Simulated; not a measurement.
# MgAs2C: how the settings move a single-point run

Aim: see which settings change the result for MgAs2C, by how much, and at what cost. The cell is built on a prototype (ordering on zincblende) and needn't be the phase found in nature.

Program: an electronic-structure code. Level of theory: reference: DFT, PBE, plane waves, PAW. These are calculated values, not measurements.

### Step 1. Starting point

It takes space group R3m (No. 160, trigonal). The conventional cell has a = 3.078 Å, b = 3.078 Å, c = 26.210 Å, α = 90.00°, β = 90.00°, γ = 120.00°. Mg (site symmetry 3m) has 1 As at 2.90 Å and 6 Mg at 3.08 Å as nearest neighbours. Around C (site symmetry 3m) lie 4 As at 1.99 to 2.00 Å. As (site symmetry 3m) has 1 C at 1.99 Å as nearest neighbours. As (site symmetry 3m) is surrounded by 3 C at 2.00 Å.

As a file:

```
Mg C As
1.0
     1.53906    0.88858    8.73659
    -1.53906    0.88858    8.73659
     0.00000   -1.77715    8.73659
Mg C As
1 1 2
Direct
  0.97364 0.97364 0.97364
  0.49466 0.49466 0.49466
  0.41887 0.41887 0.41887
  0.86284 0.86284 0.86284
```

### Step 2. Reference

input.yaml reads:

```yaml
crystal:
  lattice:
    - [1.5390595468, 0.8885764436, 8.7365915422]
    - [-1.5390595468, 0.8885764436, 8.7365915422]
    - [0.0, -1.7771528874, 8.7365915421]
  atoms:
    - { symbol: Mg, position: [0.973640022, -0.026359978, -0.026359978] }
    - { symbol: C, position: [0.4946589902, 0.4946589902, 0.4946589902] }
    - { symbol: As, position: [0.4188659005, 0.4188659005, 0.4188659005] }
    - { symbol: As, position: [0.8628350872, 0.8628350872, 0.8628350872] }
kpoints:
  mp_grid: { grid: [6, 6, 6] }
hamiltonian:
  xc: pbe
scf:
  occupations: { method: fermi_dirac, width: 0.02 }
  n_extra_bands: 5
output:
  forces: true
  stress: true
  eigenvalues: true
```

Started as:

```sh
$ dft run input.yaml --threads 4 --pin off --max-ram 3686MiB --backend cpu --events-out ev --progress --plain --runs-dir out
```

The main lines of its log:

```text
[...]
Basis set: ecut = 420 eV, 1397 PW (Γ), FFT grids on a1−a3, a2−a3, a3, exchange–correlation on 48×48×120 points (8 copies of the dense FFT grid, shifted against one another)
[...]
k-points: 32 of 216 (time reversal used)
[...]
SCF iter   1: F=—  HF=-11885.051248 eV  |F-HF|=—  |Δ(HF+E_count)|=         —  Δρ=5.68e-3  dr2=1.89e-1  ethr=1.77e-3  ⟨swp⟩=6.2  Hψ=3581  notcnv=0
preconditioner: auto → Resta (q_TF=auto, 2.515 Å⁻¹)  ε∞=4.3  [insulator: Δε(μ)=0.072 eV  Ē_g=9.681 eV  σ=0.020 eV  W_gap=0.56  n_scr=18 (ndim 8)  ℏωp=17.5 eV  f_vac=0.000  D(μ)=3.00/eV (n_scr^D=30)  ε∞_Penn≈4.3]
SCF iter   2: F=—  HF=-11885.027088 eV  |F-HF|=—  |Δ(HF+E_count)|=   2.42e-2  Δρ=2.32e-3  dr2=2.33e-2  ethr=4.29e-4  ⟨swp⟩=2.0  Hψ=1239  notcnv=0  defer=36
[...]
SCF iter   8: F=—  HF=-11885.024082 eV  |F-HF|=—  |Δ(HF+E_count)|=   5.00e-8  Δρ=1.21e-5  dr2=2.46e-7  ethr=2.83e-9  ⟨swp⟩=2.0  Hψ=1387  notcnv=0  defer=36
SCF iter   9: F=-11885.024082 eV  HF=-11885.024082 eV  |F-HF|=7.45e-8  |Δ(HF+E_count)|=   4.54e-9  Δρ=4.15e-6  dr2=6.11e-8  ethr=2.27e-10  ⟨swp⟩=8.3  Hψ=3604  notcnv=0
[...]
SCF converged after 9 iterations
Free energy (F): -11885.024082 eV
[...]
E sigma→0 (E₀):  -11885.021665 eV
[...]
Fermi energy:    9.267682 eV
[...]
  P = ⅓ Tr σ = 1.5869 GPa (15.869 kbar)
[...]
```

Run time: 1.4 s. Hardware: 4 threads of Arm Neoverse V2, shared host; peak memory 0.35 GiB.

### Step 3. A run with other settings

Edit input.yaml of step 2 so:

```diff
@@ -17,2 +17,4 @@
   n_extra_bands: 5
+  convergence: { dr2_threshold: 0.0001 }
+  max_iter: 96
 output:
```

Started as:

```sh
$ dft run input.yaml --threads 4 --pin off --max-ram 3686MiB --backend cpu --events-out ev --progress --plain --runs-dir out
```

The program printed (excerpt; [...] marks lines left out):

```text
Warning: scf.convergence.dr2_threshold = 1e-4 eV is looser than this run's default, which is 1e-7 eV or tighter. The error in the forces grows as the threshold's square root, so leave the key out unless less accurate forces are enough
Warning: output.stress: scf.convergence.dr2_threshold = 1e-4 eV is looser than the 4e-10 eV advised for a printed stress (1e-10 eV for each atom of the cell: 4). What an SCF threshold leaves in a stress goes as its square root, and in the free energy as the threshold itself, and one [...]
Warning: RAYON_NUM_THREADS=4 ignored (pool sized by the plan → 4); use --threads N
[...]
scf.n_extra_bands = 5 over 22 filled bands (N_el = 44.0): the run solves 27 bands
[...]
Pseudopotentials: kind: paw
Pseudopotential: Mg, paw, valence charge 10, recommended cutoff 420 eV (normal), Mg.paw
Pseudopotential: C, paw, valence charge 4, recommended cutoff 420 eV (normal), C.paw
Pseudopotential: As, paw, valence charge 15, recommended cutoff 420 eV (normal), As.paw
Functional definition: PBE
[...]
Crystal: 4 atoms, lattice volume = 71.688 Å³
Basis set: ecut = 420 eV, 1397 PW (Γ), FFT grids on a1−a3, a2−a3, a3, exchange–correlation on 48×48×120 points (8 copies of the dense FFT grid, shifted against one another)
Bands: 27, of which v1, the nominal top of the filled ones, is band 22 counted from 1 (21 counted from 0)
Symmetry: 6 space group operations
Space group: R3m (ITA 160), of the structure as read, at distance tolerance 4.2e-5 Å
k-points: 32 of 216 (time reversal used)
[...]
SCF iter   1: F=—  HF=-11885.051248 eV  |F-HF|=—  |Δ(HF+E_count)|=         —  Δρ=5.68e-3  dr2=1.89e-1  ethr=1.77e-3  ⟨swp⟩=6.2  Hψ=3581  notcnv=0
[...]
SCF iter   6: F=-11885.024067 eV  HF=-11885.024083 eV  |F-HF|=1.54e-5  |Δ(HF+E_count)|=   6.89e-6  Δρ=7.25e-5  dr2=1.91e-5  ethr=2.19e-7  ⟨swp⟩=8.2  Hψ=3877  notcnv=0
[...]
SCF converged after 6 iterations
Free energy (F): -11885.024067 eV
[...]
E sigma→0 (E₀):  -11885.021647 eV
Entropy (-TS):   -0.004840 eV (-1.210 meV/atom)
Fermi energy:    9.268118 eV
[...]
--- Forces (eV/Å), atoms counted from 1 ---
  atom   1  Mg    -0.00000000    -0.00000000     0.06334502
  atom   2  C     -0.00000000     0.00000000    -0.11420358
  atom   3  As     0.00000000     0.00000000    -0.23454414
  atom   4  As     0.00000000    -0.00000000     0.28239956
[...]
--- Stress (GPa, compression-positive) ---
        2.039766      -0.000000      -0.000000
       -0.000000       2.039766       0.000000
       -0.000000       0.000000       0.680021
  P = ⅓ Tr σ = 1.5865 GPa (15.865 kbar)
--- Band table (eV; the first three rows and the last of 32) ---
  k-point 0: bands = ["-66.5540", "-33.3412", "-33.2733", "-33.2733", "-27.4837", "-27.4837", "-27.3715", "-27.3715", "-27.3591", "-26.5768", "-26.5661", "-26.5661", "-26.5493", "-26.5493", "-8.0103", "-3.7583", "0.8944", "5.1763", "5.5324", "7.1687", "7.1687", "11.7350", "12.6253", [...]
[...]
```

Run time: 1.3 s. Hardware: 4 threads of Arm Neoverse V2, shared host; peak memory 0.35 GiB.

### Step 4. Checking the result

The program finished normally, with warnings (force scf threshold loose, published levels not confirmed, stress scf threshold loose). Its log warns: «scf.convergence.dr2_threshold = 1e-4 eV is looser than this run's default, which is 1e-7 eV or tighter. The error in the forces grows as the threshold's square root ...»

The suspect setting: scf.convergence.dr2_threshold is 0.0001. The threshold is looser than the default, so the loop may stop short of self-consistency.

To undo it: delete scf.convergence.dr2_threshold (the default then holds).

With the changed convergence setting the energy agrees within 0.5 meV/atom. Cost: 6 SCF cycles against 9.

### Step 5. Changing settings: ecutwfc 250

Edit input.yaml of step 2 so:

```diff
@@ -21 +21,3 @@
   eigenvalues: true
+basis:
+  ecutwfc: 250
```

Started as:

```sh
$ dft run input.yaml --threads 4 --pin off --max-ram 3686MiB --backend cpu --events-out ev --progress --plain --runs-dir out
```

The program printed (excerpt; [...] marks lines left out):

```text
Warning: basis.ecutwfc = 250 eV is below the records' recommended 420 eV, and the density's cutoff is lower with it unless basis.ecutrho_ratio is high enough to keep the records' density cutoff: compare with a run at a higher cutoff
Warning: RAYON_NUM_THREADS=4 ignored (pool sized by the plan → 4); use --threads N
[...]
scf.n_extra_bands = 5 over 22 filled bands (N_el = 44.0): the run solves 27 bands
[...]
[... 5 set-up lines as earlier in the session ...]
[...]
Crystal: 4 atoms, lattice volume = 71.688 Å³
Basis set: ecut = 250 eV, 611 PW (Γ), FFT grids on a1−a3, a2−a3, a3, exchange–correlation on 32×32×96 points (8 copies of the dense FFT grid, shifted against one another)
[...]
[... 1 set-up line as earlier in the session ...]
k-points: 32 of 216 (time reversal used)
[...]
SCF iter   1: F=—  HF=-11883.213411 eV  |F-HF|=—  |Δ(HF+E_count)|=         —  Δρ=1.23e-2  dr2=2.48e-1  ethr=1.77e-3  ⟨swp⟩=6.1  Hψ=3354  notcnv=0
[...]
SCF iter   9: F=-11883.023549 eV  HF=-11883.023549 eV  |F-HF|=7.23e-8  |Δ(HF+E_count)|=   1.93e-7  Δρ=5.05e-6  dr2=9.01e-8  ethr=2.27e-10  ⟨swp⟩=6.4  Hψ=3531  notcnv=0
[...]
SCF converged after 9 iterations
Free energy (F): -11883.023549 eV
[...]
E sigma→0 (E₀):  -11883.021139 eV
Entropy (-TS):   -0.004821 eV (-1.205 meV/atom)
Fermi energy:    9.261765 eV
[...]
--- Forces (eV/Å), atoms counted from 1 ---
  atom   1  Mg    -0.00000000    -0.00000000     0.06664383
  atom   2  C     -0.00000000     0.00000000    -0.15332922
  atom   3  As     0.00000000     0.00000000    -0.37015131
  atom   4  As     0.00000000    -0.00000000     0.45710814
[...]
--- Stress (GPa, compression-positive) ---
        2.866489      -0.000000      -0.000000
       -0.000000       2.866489       0.000000
       -0.000000       0.000000       1.765045
  P = ⅓ Tr σ = 2.4993 GPa (24.993 kbar)
--- Band table (eV; the first three rows and the last of 32) ---
[... band rows left out ...]
[...]
```

Run time: 0.82 s. Hardware: 4 threads of Arm Neoverse V2, shared host; peak memory 0.29 GiB.

Changing the cutoff moves the energy by +500.1 meV/atom, and the pressure goes from 1.6 to 2.5 GPa and the largest force goes from 0.28 to 0.46 eV/Å. The lower cutoff gives the higher energy: the smaller basis describes the state less well. The log warns that the cutoff is under what these potentials recommend, so the shift is basis error. Cost: 0.82 s against 1.4 s.

### Step 6. Changed: occupations.method methfessel_paxton, occupations.width 0.001

Edit input.yaml of step 2 so:

```diff
@@ -15,3 +15,3 @@
 scf:
-  occupations: { method: fermi_dirac, width: 0.02 }
+  occupations: { method: methfessel_paxton, width: 0.001 }
   n_extra_bands: 5
```

Started as:

```sh
$ dft run input.yaml --threads 4 --pin off --max-ram 3686MiB --backend cpu --events-out ev --progress --plain --runs-dir out
```

The program printed (excerpt; [...] marks lines left out):

```text
Warning: RAYON_NUM_THREADS=4 ignored (pool sized by the plan → 4); use --threads N
[...]
scf.n_extra_bands = 5 over 22 filled bands (N_el = 44.0): the run solves 27 bands
[...]
[... 5 set-up lines as earlier in the session ...]
[...]
Crystal: 4 atoms, lattice volume = 71.688 Å³
Basis set: ecut = 420 eV, 1397 PW (Γ), FFT grids on a1−a3, a2−a3, a3, exchange–correlation on 48×48×120 points (8 copies of the dense FFT grid, shifted against one another)
Bands: 27, of which v1, the nominal top of the filled ones, is band 22 counted from 1 (21 counted from 0)
[... 1 set-up line as earlier in the session ...]
[...]
SCF converged after 16 iterations
Stability not checked: this state was not tested for a lower state beside it, because cold or Methfessel-Paxton smearing, or corrected tetrahedra, fill the levels in a way that the test cannot read (fill_not_monotonic; see scf.lower_state_search)
Free energy (F): -11885.021058 eV
[...]
E sigma→0 (E₀):  -11885.021054 eV
Entropy (-TS):   -0.000019 eV (-0.005 meV/atom)
Fermi energy:    9.259320 eV
[...]
--- Forces (eV/Å), atoms counted from 1 ---
  atom   1  Mg    -0.00000000    -0.00000000     0.06780355
  atom   2  C     -0.00000000     0.00000000    -0.11815024
  atom   3  As     0.00000000     0.00000000    -0.23189128
  atom   4  As     0.00000000    -0.00000000     0.28214398
[...]
--- Stress (GPa, compression-positive) ---
        2.058595      -0.000000      -0.000000
       -0.000000       2.058595       0.000000
       -0.000000       0.000000       0.597477
  P = ⅓ Tr σ = 1.5716 GPa (15.716 kbar)
--- Band table (eV; the first three rows and the last of 32) ---
[... band rows left out ...]
[...]
```

It took 1.8 s on 4 threads of Arm Neoverse V2, shared host; peak memory 0.34 GiB.

Changing the smearing leaves the energy as it was (+0.2 meV/atom). Cost: 16 SCF cycles against 9.

### Step 7. Changed: n_extra_bands 24

Edit input.yaml of step 2 so:

```diff
@@ -16,3 +16,3 @@
   occupations: { method: fermi_dirac, width: 0.02 }
-  n_extra_bands: 5
+  n_extra_bands: 24
 output:
```

Started as:

```sh
$ dft run input.yaml --threads 4 --pin off --max-ram 3686MiB --backend cpu --events-out ev --progress --plain --runs-dir out
```

The program printed (excerpt; [...] marks lines left out):

```text
Warning: RAYON_NUM_THREADS=4 ignored (pool sized by the plan → 4); use --threads N
[...]
scf.n_extra_bands = 24 over 22 filled bands (N_el = 44.0): the run solves 46 bands
[...]
[... 5 set-up lines as earlier in the session ...]
[...]
Crystal: 4 atoms, lattice volume = 71.688 Å³
Basis set: ecut = 420 eV, 1397 PW (Γ), FFT grids on a1−a3, a2−a3, a3, exchange–correlation on 48×48×120 points (8 copies of the dense FFT grid, shifted against one another)
Bands: 46, of which v1, the nominal top of the filled ones, is band 22 counted from 1 (21 counted from 0)
[... 1 set-up line as earlier in the session ...]
[...]
SCF iter   1: F=—  HF=-11885.051514 eV  |F-HF|=—  |Δ(HF+E_count)|=         —  Δρ=5.73e-3  dr2=1.90e-1  ethr=1.77e-3  ⟨swp⟩=6.0  Hψ=6869  notcnv=0  defer=223
[...]
SCF iter  10: F=-11885.024082 eV  HF=-11885.024082 eV  |F-HF|=3.10e-9  |Δ(HF+E_count)|=   1.36e-8  Δρ=1.87e-6  dr2=6.52e-9  ethr=2.27e-10  ⟨swp⟩=2.0  Hψ=3593  notcnv=0
[...]
SCF converged after 10 iterations
Free energy (F): -11885.024082 eV
[...]
E sigma→0 (E₀):  -11885.021665 eV
Entropy (-TS):   -0.004833 eV (-1.208 meV/atom)
Fermi energy:    9.267650 eV
[...]
--- Forces (eV/Å), atoms counted from 1 ---
  atom   1  Mg    -0.00000000    -0.00000000     0.06581358
  atom   2  C     -0.00000000     0.00000000    -0.11487951
  atom   3  As     0.00000000     0.00000000    -0.23415741
  atom   4  As     0.00000000    -0.00000000     0.28329186
[...]
--- Stress (GPa, compression-positive) ---
        2.042147      -0.000000      -0.000000
       -0.000000       2.042147       0.000000
       -0.000000       0.000000       0.676242
  P = ⅓ Tr σ = 1.5868 GPa (15.868 kbar)
--- Band table (eV; the first three rows and the last of 32) ---
[...]
```

Run time: 2.1 s. Hardware: 4 threads of Arm Neoverse V2, shared host; peak memory 0.38 GiB.

Same state: the changed band count leaves the energy within 0.5 meV/atom. Cost: 10 SCF cycles against 9, 2.1 s against 1.4 s.

### Step 8. The same system, input altered

Edit input.yaml of step 2 so:

```diff
@@ -17,2 +17,4 @@
   n_extra_bands: 5
+  mixing: { beta: 1.0 }
+  max_iter: 65
 output:
```

Started as:

```sh
$ dft run input.yaml --threads 4 --pin off --max-ram 3686MiB --backend cpu --events-out ev --progress --plain --runs-dir out
```

The program printed (excerpt; [...] marks lines left out):

```text
Warning: RAYON_NUM_THREADS=4 ignored (pool sized by the plan → 4); use --threads N
[...]
scf.n_extra_bands = 5 over 22 filled bands (N_el = 44.0): the run solves 27 bands
[...]
[... 5 set-up lines as earlier in the session ...]
[...]
Crystal: 4 atoms, lattice volume = 71.688 Å³
Basis set: ecut = 420 eV, 1397 PW (Γ), FFT grids on a1−a3, a2−a3, a3, exchange–correlation on 48×48×120 points (8 copies of the dense FFT grid, shifted against one another)
Bands: 27, of which v1, the nominal top of the filled ones, is band 22 counted from 1 (21 counted from 0)
[... 1 set-up line as earlier in the session ...]
[...]
SCF iter   1: F=—  HF=-11885.051248 eV  |F-HF|=—  |Δ(HF+E_count)|=         —  Δρ=5.68e-3  dr2=1.89e-1  ethr=1.77e-3  ⟨swp⟩=6.2  Hψ=3581  notcnv=0
[...]
SCF iter  10: F=-11885.024082 eV  HF=-11885.024082 eV  |F-HF|=1.66e-8  |Δ(HF+E_count)|=   2.12e-9  Δρ=3.28e-6  dr2=2.65e-8  ethr=2.27e-10  ⟨swp⟩=7.8  Hψ=3429  notcnv=0
[...]
SCF converged after 10 iterations
Free energy (F): -11885.024082 eV
[...]
E sigma→0 (E₀):  -11885.021665 eV
Entropy (-TS):   -0.004833 eV (-1.208 meV/atom)
Fermi energy:    9.267672 eV
[...]
--- Forces (eV/Å), atoms counted from 1 ---
  atom   1  Mg    -0.00000000    -0.00000000     0.06572347
  atom   2  C     -0.00000000     0.00000000    -0.11488237
  atom   3  As     0.00000000     0.00000000    -0.23415742
  atom   4  As     0.00000000    -0.00000000     0.28326399
[...]
--- Stress (GPa, compression-positive) ---
        2.042028      -0.000000      -0.000000
       -0.000000       2.042028       0.000000
       -0.000000       0.000000       0.676193
  P = ⅓ Tr σ = 1.5867 GPa (15.867 kbar)
--- Band table (eV; the first three rows and the last of 32) ---
[... band rows left out ...]
[...]
```

Wall time 1.4 s (4 threads of Arm Neoverse V2, shared host); peak memory 0.34 GiB.

### Step 9. Can this result be trusted?

This run ends as converged. That alone doesn't make the input a sound one.

Look at the input: scf.mixing.beta is 1.0. What could go wrong: mixing too aggressive. Here it converged all the same; such a setting changes the road, not the converged state.

To undo it: delete scf.mixing.beta (the default then holds).

With the changed mixing the energy agrees within 0.5 meV/atom. Cost: 10 SCF cycles against 9.

### Step 10. A run with other settings

Edit input.yaml of step 2 so:

```diff
@@ -15,3 +15,3 @@
 scf:
-  occupations: { method: fermi_dirac, width: 0.02 }
+  occupations: { method: fixed }
   n_extra_bands: 5
```

Started as:

```sh
$ dft run input.yaml --threads 4 --pin off --max-ram 3686MiB --backend cpu --events-out ev --progress --plain --runs-dir out
```

The program printed (excerpt; [...] marks lines left out):

```text
Warning: RAYON_NUM_THREADS=4 ignored (pool sized by the plan → 4); use --threads N
[...]
scf.n_extra_bands = 5 over 22 filled bands (N_el = 44.0): the run solves 27 bands
[...]
[... 5 set-up lines as earlier in the session ...]
[...]
Crystal: 4 atoms, lattice volume = 71.688 Å³
Basis set: ecut = 420 eV, 1397 PW (Γ), FFT grids on a1−a3, a2−a3, a3, exchange–correlation on 48×48×120 points (8 copies of the dense FFT grid, shifted against one another)
Bands: 27, of which v1, the nominal top of the filled ones, is band 22 counted from 1 (21 counted from 0)
[... 1 set-up line as earlier in the session ...]
[...]
k-points: 32 of 216 (time reversal used)
[...]
SCF iter   1: F=—  HF=-11884.506500 eV  |F-HF|=—  |Δ(HF+E_count)|=         —  Δρ=6.14e-3  dr2=1.36e-1  ethr=1.77e-3  ⟨swp⟩=5.0  Hψ=3140  notcnv=0  defer=85
[...]
SCF iter   8: F=-11884.492234 eV  HF=-11884.492234 eV  |F-HF|=4.09e-9  |Δ(HF+E_count)|=   1.03e-7  Δρ=6.17e-6  dr2=3.37e-8  ethr=2.27e-10  ⟨swp⟩=8.8  Hψ=4554  notcnv=0
[...]
SCF converged after 8 iterations
Free energy (F): -11884.492234 eV
[...]
E sigma→0 (E₀):  -11884.492234 eV
Fermi energy:    11.863097 eV
[...]
--- Forces (eV/Å), atoms counted from 1 ---
  atom   1  Mg     0.00000000     0.00000000    -0.01716273
  atom   2  C     -0.00000000     0.00000000    -0.04152871
  atom   3  As     0.00000000     0.00000000    -0.01053257
  atom   4  As    -0.00000000    -0.00000000     0.06925498
[...]
--- Stress (GPa, compression-positive) ---
        4.240913      -0.000000      -0.000000
       -0.000000       4.240913       0.000000
        0.000000       0.000000       2.132959
  P = ⅓ Tr σ = 3.5383 GPa (35.383 kbar)
--- Band table (eV; the first three rows and the last of 32) ---
[... band rows left out ...]
[...]
```

It took 1.5 s on 4 threads of Arm Neoverse V2, shared host; peak memory 0.35 GiB.

### Step 11. Can this result be trusted?

The program finished normally, with warnings (band overlap at count, metallic iterate). Convergence says nothing about whether the input makes sense.

The suspect setting: scf.occupations.method is fixed; scf.occupations.width is missing. What could go wrong: fixed occupations where they can't hold. It still converged here, which does not make the setting sound.

To undo it: set scf.occupations.method to fermi_dirac and scf.occupations.width to 0.02.

Changing the smearing moves the energy by +132.4 meV/atom (σ→0 values), and the pressure goes from 1.6 to 3.5 GPa and the largest force goes from 0.28 to 0.07 eV/Å. Cost: 8 SCF cycles against 9.

### Step 12. All runs together

```csv
run,ending,energy change,pressure (GPa),gap (eV),force (eV/Å),cycles,time
reference,converged,0,1.6,0.00,0.28,9,1.4 s
1: dr2_threshold 0.0001,converged,0.0 meV/atom,1.6,0.00,0.28,6,1.3 s
2: ecutwfc 250,converged,+500.1 meV/atom,2.5,0.00,0.46,9,0.82 s
"3: occupations.method methfessel_paxton, occupations.width 0.001",converged,+0.2 meV/atom (σ→0),1.6,0.00,0.28,16,1.8 s
4: n_extra_bands 24,converged,0.0 meV/atom,1.6,0.00,0.28,10,2.1 s
5: mixing.beta 1.0,converged,0.0 meV/atom,1.6,0.00,0.28,10,1.4 s
"6: occupations.method fixed, width left out",converged,+132.4 meV/atom (σ→0),3.5,0.00,0.07,8,1.5 s
```

Residual by cycle in the longest SCF loop of each run; runs are numbered as in the table. The quantity is the density residual dr2, in eV.

```csv
cycle,reference,run 1,run 2,run 3,run 4,run 5,run 6
1,0.189,0.189,0.248,0.203,0.19,0.189,0.136
2,0.0233,0.0233,0.0118,0.0615,0.0191,0.286,0.0752
4,1.0e-3,1.0e-3,0.0012,0.00388,7.8e-4,0.00179,6.3e-4
5,9.6e-5,9.6e-5,1.3e-4,0.00113,1.1e-4,0.00109,4.0e-5
6,1.9e-5,1.9e-5,3.4e-5,0.00148,5.9e-5,1.1e-4,1.0e-5
8,2.5e-7,-,1.1e-6,0.00107,1.4e-7,4.6e-6,3.4e-8
9,6.1e-8,-,9.0e-8,8.7e-4,1.3e-7,2.4e-7,-
11,-,-,-,6.7e-4,-,-,-
12,-,-,-,8.5e-4,-,-,-
13,-,-,-,2.9e-9,-,-,-
15,-,-,-,2.9e-7,-,-,-
16,-,-,-,8.7e-9,-,-,-
```

Run 6 forced a fixed filling on bands that overlap, as the log warns, so it is not on the ground state. Run 2 ran under the cutoff that the potentials recommend, as the log warns, so basis error is mixed into its values, and swamps them where the cutoff is far short. Of the variants the dearest is «n_extra_bands 24» (2.1 s), the cheapest «ecutwfc 250» (0.82 s), on a shared host.
